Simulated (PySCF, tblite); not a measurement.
# C34H52B4O8: electronic excitations, NMR shifts, part 2 of 2

tblite 0.8.0 and PySCF 2.14.0. Atoms count from 0. The steps go on from the part before.

## (4) NMR shifts: GIAO KT3/pcSseg-1

What the job is given:

```
{"job": {"kind": "nmr", "xc": "KT3", "basis": "pcSseg-1", "pop": false}, "charge": 0, "multiplicity": 1}
C     -3.287708     1.489745    -5.335994
C     -3.534313     1.371084    -3.833657
C     -5.025271     1.124726    -3.579565
O     -2.829525     0.236749    -3.327413
B     -2.270944     0.563297    -2.121737
C     -1.257099    -0.329290    -1.340077
C     -0.677027    -1.436507    -1.919101
C      0.420174    -2.071840    -1.317369
C      1.124867    -1.456899    -0.305992
B      2.146269    -2.244608     0.572616
O      2.589395    -3.511305     0.304687
C      3.343427    -3.983452     1.421614
C      2.999216    -5.447994     1.683683
C      4.825182    -3.866770     1.048581
C      2.931563    -2.993385     2.569654
C      4.054877    -2.578945     3.517371
C      1.750523    -3.508637     3.405700
O      2.454152    -1.858706     1.852434
C      0.655114    -0.197024     0.165958
C      1.457137     0.676817     0.955348
B      2.999196     0.684110     0.714442
O      3.875241     1.549363     1.310587
C      5.158509     1.402706     0.701736
C      6.019223     0.570473     1.657735
C      5.789831     2.780544     0.514283
C      4.832762     0.637854    -0.630639
C      4.601046     1.579739    -1.821777
C      5.848672    -0.424889    -1.044124
O      3.575587     0.030547    -0.345395
C      0.827099     1.697354     1.632918
C     -0.570526     1.819519     1.611483
C     -1.327093     1.117518     0.699299
B     -2.877054     1.001516     0.838897
O     -3.637516     1.728425     1.713308
C     -4.968621     1.211268     1.710662
C     -5.819757     2.166358     0.867408
C     -5.500106     1.181253     3.141830
C     -4.799268    -0.197183     1.036788
C     -4.581800    -1.326071     2.055704
C     -5.923527    -0.610039     0.089438
O     -3.577067    -0.057359     0.317968
C     -0.656633     0.201427    -0.161782
O     -2.451975     1.889504    -1.821720
C     -2.962409     2.554281    -2.973676
C     -1.768222     3.252994    -3.640771
C     -3.978243     3.616094    -2.559038
H     -3.705268     0.616935    -5.830908
H     -2.226035     1.525077    -5.557047
H     -3.771198     2.380836    -5.727680
H     -5.634970     1.930973    -3.977621
H     -5.309186     0.189601    -4.056775
H     -5.198475     1.022507    -2.511828
H     -1.100215    -1.834504    -2.830224
H      0.743601    -3.041415    -1.668135
H      3.522883    -5.802913     2.567511
H      1.930755    -5.581787     1.816422
H      3.308204    -6.041902     0.827469
H      5.065955    -2.826570     0.846492
H      5.463453    -4.248557     1.840704
H      5.002734    -4.435021     0.138303
H      3.647901    -1.902310     4.264714
H      4.846681    -2.055832     2.992171
H      4.469002    -3.450573     4.017788
H      2.042275    -4.351768     4.025201
H      1.407221    -2.697880     4.044140
H      0.924890    -3.790748     2.757186
H      7.029234     0.450917     1.276197
H      5.559192    -0.403305     1.802254
H      6.055945     1.071527     2.622160
H      6.741870     2.689308    -0.002321
H      5.133824     3.438559    -0.046326
H      5.958735     3.227566     1.490672
H      5.526382     2.052718    -2.137911
H      3.863502     2.336378    -1.566117
H      4.200711     0.992487    -2.645205
H      5.929919    -1.211308    -0.301702
H      6.825336     0.026630    -1.199085
H      5.518489    -0.879624    -1.974648
H      1.421424     2.387466     2.213784
H     -1.065361     2.494834     2.294025
H     -5.744531     3.165930     1.289233
H     -6.861738     1.859606     0.851422
H     -5.427198     2.199622    -0.145221
H     -5.561662     2.200209     3.515067
H     -6.491657     0.736948     3.166159
H     -4.835948     0.623453     3.793958
H     -5.488497    -1.529215     2.618191
H     -3.771724    -1.071283     2.734368
H     -4.290699    -2.222816     1.513283
H     -5.701280    -1.596842    -0.308994
H     -6.012236     0.073901    -0.747604
H     -6.869461    -0.649526     0.623585
H     -1.316787     3.925014    -2.914451
H     -2.081613     3.825263    -4.509002
H     -1.016711     2.522000    -3.928271
H     -4.419588     4.079124    -3.437857
H     -4.763831     3.195974    -1.940283
H     -3.468345     4.379725    -1.976984
```

With the program's defaults for keys left out, this is: GIAO KT3/pcSseg-1 NMR shielding, non-relativistic, gas phase.

What it wrote:

```text
start: PBE on a coarse grid of 75608 points
cycle   1  E = -2024.3162437820  dE =  6.141e+00  |g| = 2.172e+00  |ddm| = 9.552e+00
cycle   2  E = -2022.2701413247  dE =  2.046e+00  |g| = 3.846e+00  |ddm| = 6.990e+00
cycle   3  E = -2025.2289208957  dE = -2.959e+00  |g| = 5.978e-01  |ddm| = 5.524e+00
cycle   4  E = -2025.3005871439  dE = -7.167e-02  |g| = 1.553e-01  |ddm| = 6.987e-01
cycle   5  E = -2025.3038778254  dE = -3.291e-03  |g| = 9.797e-02  |ddm| = 2.344e-01
cycle   6  E = -2025.3060739731  dE = -2.196e-03  |g| = 3.287e-02  |ddm| = 1.479e-01
cycle   7  E = -2025.3063349204  dE = -2.609e-04  |g| = 8.434e-03  |ddm| = 4.561e-02
final grid: 675563 points
cycle   8  E = -2059.9090949239  dE = -9.559e-02  |g| = 3.424e-01  |ddm| = 1.210e+00
cycle   9  E = -2059.8459999259  dE =  6.309e-02  |g| = 6.767e-01  |ddm| = 9.714e-01
cycle  10  E = -2059.9294538526  dE = -8.345e-02  |g| = 3.057e-02  |ddm| = 6.939e-01
cycle  11  E = -2059.9296485653  dE = -1.947e-04  |g| = 1.463e-02  |ddm| = 6.661e-02
cycle  12  E = -2059.9296847865  dE = -3.622e-05  |g| = 7.765e-03  |ddm| = 2.635e-02
cycle  13  E = -2059.9296990990  dE = -1.431e-05  |g| = 2.713e-03  |ddm| = 1.282e-02
cycle  14  E = -2059.9297014006  dE = -2.302e-06  |g| = 7.430e-04  |ddm| = 4.183e-03
cycle  15  E = -2059.9297015481  dE = -1.474e-07  |g| = 3.567e-04  |ddm| = 1.189e-03
cycle  16  E = -2059.9297033195  dE = -1.771e-06  |g| = 1.142e-04  |ddm| = 5.251e-04
cycle  17  E = -2059.9297025006  dE =  8.189e-07  |g| = 2.163e-05  |ddm| = 1.762e-04
converged SCF energy = -2059.9297025006

GIAO shielding tensors (ppm)
atom      isotropic    diamagn.    paramagn.     s11        s22        s33       span
  0 C      159.589     248.253     -88.664    145.513    151.043    182.211     36.699
  1 C      100.367     250.657    -150.289     74.584     88.368    138.150     63.566
  2 C      156.301     252.145     -95.845    143.806    147.861    177.235     33.429
  3 O      154.385     410.060    -255.675     67.110    190.729    205.314    138.204
  4 B       75.125     213.525    -138.400     65.892     77.107     82.376     16.484
  5 C       57.983     271.066    -213.084    -19.162     17.529    175.580    194.742
  6 C       61.373     267.397    -206.024    -35.103     52.662    166.560    201.664
  7 C       61.345     267.396    -206.051    -35.159     52.613    166.582    201.741
  8 C       58.004     271.082    -213.078    -19.119     17.590    175.542    194.661
  9 B       75.111     213.524    -138.413     65.897     77.109     82.327     16.430
 10 O      154.714     410.073    -255.359     67.211    191.266    205.666    138.455
 11 C      100.395     250.495    -150.100     74.655     88.348    138.183     63.529
 12 C      159.576     248.302     -88.726    145.473    151.102    182.153     36.680
 13 C      156.268     252.152     -95.884    143.788    147.826    177.190     33.403
 14 C       99.414     245.476    -146.062     73.417     85.446    139.377     65.961
 15 C      159.131     250.624     -91.493    145.975    151.738    179.680     33.705
 16 C      156.378     254.776     -98.398    141.044    149.130    178.961     37.917
 17 O      140.451     415.182    -274.731     63.816    170.983    186.553    122.737
 18 C       50.585     276.742    -226.157    -23.543    -14.114    189.412    212.955
 19 C       58.061     271.093    -213.031    -18.940     17.554    175.570    194.509
 20 B       75.125     213.412    -138.287     65.900     77.122     82.353     16.453
 21 O      154.344     410.039    -255.695     66.855    191.064    205.113    138.258
 22 C      100.449     250.593    -150.144     74.630     88.461    138.257     63.627
 23 C      156.249     252.166     -95.917    143.865    147.840    177.041     33.176
 24 C      159.605     248.275     -88.671    145.514    151.102    182.198     36.684
 25 C       99.377     245.377    -146.001     73.488     85.264    139.378     65.890
 26 C      156.396     254.777     -98.381    140.989    149.106    179.092     38.103
 27 C      159.116     250.599     -91.483    145.915    151.769    179.664     33.749
 28 O      140.381     415.256    -274.875     63.982    170.970    186.190    122.208
 29 C       61.464     267.366    -205.902    -34.943     52.655    166.680    201.623
 30 C       61.480     267.373    -205.893    -34.959     52.710    166.688    201.647
 31 C       58.038     271.103    -213.065    -19.031     17.572    175.572    194.602
 32 B       75.110     213.463    -138.353     65.862     77.129     82.340     16.478
 33 O      154.214     410.069    -255.855     66.856    190.895    204.892    138.037
 34 C      100.400     250.762    -150.362     74.551     88.467    138.182     63.631
 35 C      156.259     252.238     -95.979    143.841    147.838    177.098     33.257
 36 C      159.617     248.226     -88.610    145.581    151.052    182.216     36.634
 37 C       99.444     245.122    -145.677     73.576     85.283    139.474     65.897
 38 C      156.435     254.652     -98.217    141.057    149.171    179.077     38.020
 39 C      159.108     250.532     -91.424    145.879    151.818    179.628     33.749
 40 O      140.525     415.256    -274.731     63.969    171.078    186.528    122.559
 41 C       50.593     276.807    -226.214    -23.515    -14.084    189.379    212.894
 42 O      140.363     415.210    -274.847     63.744    170.795    186.549    122.805
 43 C       99.497     245.247    -145.750     73.578     85.424    139.490     65.912
 44 C      156.428     254.664     -98.237    141.090    149.200    178.993     37.903
 45 C      159.138     250.579     -91.442    145.932    151.768    179.713     33.782
 46 H       30.306      30.108       0.198     26.633     27.964     36.320      9.688
 47 H       30.281      34.493      -4.212     25.851     29.949     35.042      9.191
 48 H       30.798      29.400       1.398     26.720     28.309     37.364     10.644
 49 H       30.636      28.519       2.118     27.289     28.271     36.349      9.059
 50 H       30.378      31.964      -1.586     27.326     28.468     35.340      8.014
 51 H       29.843      37.455      -7.612     24.928     28.762     35.839     10.911
 52 H       23.974      43.706     -19.732     18.411     23.944     29.567     11.155
 53 H       23.971      43.713     -19.742     18.409     23.939     29.566     11.157
 54 H       30.799      29.422       1.377     26.719     28.321     37.357     10.637
 55 H       30.281      34.500      -4.218     25.848     29.963     35.033      9.184
 56 H       30.302      30.083       0.220     26.631     27.951     36.324      9.693
 57 H       29.838      37.450      -7.612     24.919     28.759     35.835     10.916
 58 H       30.634      28.556       2.077     27.289     28.279     36.333      9.044
 59 H       30.373      31.931      -1.558     27.319     28.460     35.340      8.020
 60 H       30.345      34.789      -4.443     27.654     28.355     35.026      7.373
 61 H       30.020      34.108      -4.088     26.464     28.774     34.822      8.358
 62 H       30.766      30.054       0.712     26.833     28.293     37.173     10.340
 63 H       30.968      34.557      -3.588     26.610     28.636     37.659     11.049
 64 H       30.899      39.286      -8.387     27.432     30.165     35.100      7.667
 65 H       30.708      40.926     -10.219     27.942     29.656     34.525      6.583
 66 H       30.638      28.574       2.064     27.287     28.301     36.327      9.040
 67 H       29.831      37.485      -7.654     24.919     28.745     35.829     10.910
 68 H       30.382      31.938      -1.556     27.324     28.474     35.349      8.025
 69 H       30.794      29.424       1.370     26.703     28.319     37.360     10.657
 70 H       30.280      34.481      -4.201     25.859     29.938     35.042      9.183
 71 H       30.295      30.073       0.222     26.619     27.944     36.321      9.702
 72 H       30.968      34.559      -3.591     26.622     28.620     37.663     11.041
 73 H       30.711      40.913     -10.203     27.925     29.663     34.545      6.620
 74 H       30.889      39.288      -8.398     27.434     30.150     35.084      7.650
 75 H       30.023      34.106      -4.083     26.483     28.784     34.801      8.318
 76 H       30.766      30.055       0.711     26.841     28.287     37.171     10.330
 77 H       30.351      34.799      -4.448     27.665     28.359     35.029      7.363
 78 H       23.980      43.690     -19.710     18.420     23.958     29.562     11.141
 79 H       23.984      43.697     -19.713     18.425     23.961     29.567     11.142
 80 H       30.381      31.976      -1.595     27.329     28.473     35.343      8.014
 81 H       30.633      28.567       2.066     27.276     28.289     36.334      9.058
 82 H       29.834      37.508      -7.674     24.920     28.751     35.832     10.912
 83 H       30.300      30.097       0.203     26.620     27.960     36.320      9.700
 84 H       30.796      29.411       1.385     26.709     28.313     37.366     10.657
 85 H       30.279      34.467      -4.188     25.859     29.935     35.042      9.183
 86 H       30.974      34.533      -3.559     26.627     28.634     37.661     11.033
 87 H       30.711      40.891     -10.180     27.932     29.649     34.550      6.617
 88 H       30.891      39.255      -8.364     27.430     30.146     35.097      7.666
 89 H       30.348      34.756      -4.408     27.662     28.346     35.035      7.373
 90 H       30.023      34.097      -4.074     26.486     28.785     34.799      8.313
 91 H       30.769      30.051       0.718     26.841     28.303     37.164     10.323
 92 H       30.896      39.250      -8.354     27.430     30.150     35.107      7.677
 93 H       30.976      34.543      -3.567     26.618     28.651     37.659     11.040
 94 H       30.708      40.905     -10.197     27.942     29.649     34.532      6.591
 95 H       30.772      30.033       0.739     26.837     28.304     37.175     10.338
 96 H       30.023      34.089      -4.066     26.475     28.776     34.817      8.341
 97 H       30.346      34.777      -4.431     27.655     28.353     35.029      7.375
```

Run time: 67 s. Hardware: 8 threads of Arm Neoverse V1, shared host; peak memory 4.2 GiB.

Shifts follow as δ = σ(reference) − σ, with reference shieldings (ppm) from runs at the same level and on the same kind of geometry: $^{1}$H TMS 31.76, $^{13}$C TMS 184.7, $^{17}$O H2O 330.8, $^{11}$B BF3·OEt2 100.0. The references are single molecules in the gas phase, so shifts against H2O, NH3, PH3, H3PO4 or CFCl3 are not on the usual liquid scales and can be off by tens of ppm. Atoms listed in one row are averaged.

| atoms | environment | σ (ppm) | δ (ppm) |
| --- | --- | --- | --- |
| C18, C41 | ring-fusion aromatic carbon | 50.6 | 134.1 |
| C5, C8, C19, C31 | substituted aromatic carbon | 58.0 | 126.7 |
| C6, C7, C29, C30 | aromatic CH | 61.4 | 123.3 |
| C1, C11, C14, C22, C25 and 3 more | fully substituted sp3 carbon bonded to O | 99.9 | 84.8 |
| C0, C2, C12, C13, C15 and 11 more | methyl carbon | 157.8 | 26.8 |
| H52, H53, H78, H79 | hydrogen on an aromatic CH | 23.98 | 7.78 |
| H46, H47, H48, H49, H50 and 43 more | hydrogen on a methyl carbon | 30.50 | 1.26 |
| O3, O10, O17, O21, O28 and 3 more | oxygen bonded to C, B, in a 5-membered ring | 147.4 | 183.4 |
| B4, B9, B20, B32 | boron bonded to C, 2 O, in a 5-membered ring | 75.1 | 24.9 |

Ring of atoms C1, O3, B4, O42, C43: NICS(0) -5.7, NICS(1) -2.4, NICS(1)zz -2.9 ppm (means of both faces). The ring holds saturated atoms, so no π current runs round it: these values come from its σ bonds, any local π bonds and neighbouring rings, and say nothing of aromaticity.

Ring of atoms C5, C6, C7, C8, C18, C41: NICS(0) -6.0, NICS(1) -9.4, NICS(1)zz -22.8 ppm (means of both faces).

## (5) What came out

This closing draws on all 2 parts.

| quantity | value |
| --- | --- |
| lowest singlet (CAM-B3LYP/def2-SVP) | 4.07 eV (304 nm), f = 0.366 |
| brightest single state of those computed | state 5, 5.52 eV, f = 0.451 |
| lowest triplet | 2.58 eV |
| potential on the surface of density 0.002 e/bohr³, 1st and 99th percentile | -1.59 V and 0.76 V |
| $^{13}$C shifts against TMS (KT3/pcSseg-1, means over atoms taken as alike) | 134.1, 126.7, 123.3, 84.8, 26.8 ppm |
| $^{1}$H shifts against TMS (KT3/pcSseg-1, means over atoms taken as alike) | 7.78, 1.26 ppm |
| $^{17}$O shifts against H2O (KT3/pcSseg-1, means over atoms taken as alike) | 183.4 ppm |
| $^{11}$B shifts against BF3·OEt2 (KT3/pcSseg-1, means over atoms taken as alike) | 24.9 ppm |

In words: The lowest singlet, at 4.07 eV, is HOMO→LUMO 0.92 and is bright; of the 6 states computed, the strongest absorption comes from state 5 at 5.52 eV. The lowest triplet lies 1.49 eV below the lowest singlet. At KT3/pcSseg-1: The largest span, 213 ppm, is at C18, C41, where the paramagnetic term is -226 ppm.
